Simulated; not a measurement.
# FHMoO2S: comparison of dispersion corrections from a Python script

Wanted for FHMoO2S: a comparison of dispersion corrections.

All numbers are computed with an electronic-structure code through its Python package. The levels of theory stand in the script.

## Step 1: The structure

Bond lengths: O1–Mo2 1.789 Å, Mo2–O3 2.005 Å, Mo2–F4 1.951 Å, Mo2–S5 2.057 Å, O3–H6 1.018 Å. Angles: O1–Mo2–O3 107.5°, O1–Mo2–F4 112.2°, O1–Mo2–S5 111.2°, O3–Mo2–F4 107.9°, O3–Mo2–S5 109.7°, F4–Mo2–S5 108.3°, Mo2–O3–H6 105.1°.

No structure file is read: the coordinates are typed or built in the script.

## Step 2: Script

disp_fhmoo2s.py reads:

```python
"""Size of D3 and D4 in FHMoO2S."""

import dft as az

fhmoo2s = (
    az.Crystal.molecule()
    .atom("O", [-1.5178, 0.1831, 1.141])
    .atom("Mo", [-0.3631, 0.0788, -0.2218])
    .atom("O", [1.2242, -0.9694, 0.4118])
    .atom("F", [-1.1203, -0.8532, -1.76])
    .atom("S", [0.2385, 1.9489, -0.8306])
    .atom("H", [1.5806, -0.4522, 1.2135])
)

job = fhmoo2s.calculation().basis(gaussian="def2-SVP")
for name in ["revpbe", "b3lyp"]:
    for correction in ("d3bj", "d4"):
        report = job.functional(name, dispersion=correction).run().report
        print(f"{name:8s} {correction:5s} total {report['free_energy_ev']:.5f} eV, of which dispersion {1000 * report['dispersion']['energy']['ev']:.2f} meV")
```

## Step 3: What the engine is handed

The package turns the script's settings into the engine's input (first run):

```yaml
crystal:
  periodic: [false, false, false]
  atoms:
    - { symbol: O, position_ang: [-1.5178, 0.1831, 1.141] }
    - { symbol: Mo, position_ang: [-0.3631, 0.0788, -0.2218] }
    - { symbol: O, position_ang: [1.2242, -0.9694, 0.4118] }
    - { symbol: F, position_ang: [-1.1203, -0.8532, -1.76] }
    - { symbol: S, position_ang: [0.2385, 1.9489, -0.8306] }
    - { symbol: H, position_ang: [1.5806, -0.4522, 1.2135] }
basis:
  gaussian:
    orbitals: def2-SVP
hamiltonian:
  xc: revpbe
  dispersion: d3bj
```

## Step 4: The run

The run is started by

```bash
> python disp_fhmoo2s.py
```

The program printed:

```text
revpbe   d3bj  total -19512.08466 eV, of which dispersion -364.81 meV
revpbe   d4    total -19512.15205 eV, of which dispersion -432.20 meV
b3lyp    d3bj  total -19514.61694 eV, of which dispersion -311.93 meV
b3lyp    d4    total -19514.58723 eV, of which dispersion -282.21 meV
```

It took 16 s on 1 thread of Arm Neoverse V2, shared host; peak memory 0.25 GiB.

## Step 5: Inputs of later runs

The engine's inputs for the other runs:

Run 2, against run 1:

```diff
@@ -15 +15 @@
-  dispersion: d3bj
+  dispersion: d4
```

Run 3, against run 1:

```diff
@@ -14 +14 @@
-  xc: revpbe
+  xc: b3lyp
```

Run 4, against run 1:

```diff
@@ -14,2 +14,2 @@
-  xc: revpbe
-  dispersion: d3bj
+  xc: b3lyp
+  dispersion: d4
```

## Step 6: The runs side by side

From the records of these 4 runs:

```
run  functional  dispersion  energy (eV)  SCF cycles  CPU time (s)
  1      revpbe        d3bj  -19512.0847          25           3.2
  2      revpbe          d4  -19512.1521          25           3.2
  3       b3lyp        d3bj  -19514.6169          22           4.3
  4       b3lyp          d4  -19514.5872          22           4.3
```

Totals under unlike functionals or potentials can't be compared directly.

## Step 7: Outcome

```
         quantity                  value
dispersion energy  -432.2 to -282.21 meV
    runs compared                      4
```

The dispersion term depends on the functional it is damped for, so it isn't a property of the molecule alone. All 4 runs converged, in 22 to 25 cycles. Caveats:
- The geometry is a force-field or estimated start, not a minimum of this method, and the basis set is short of its limit. D4 holds the three-body term, and d3bj doesn't.
- def2 sets replace the cores of elements past krypton by effective core potentials.
- b3lyp holds the VWN-RPA fit, as in Gaussian; the form of ORCA and Turbomole is b3lyp5.
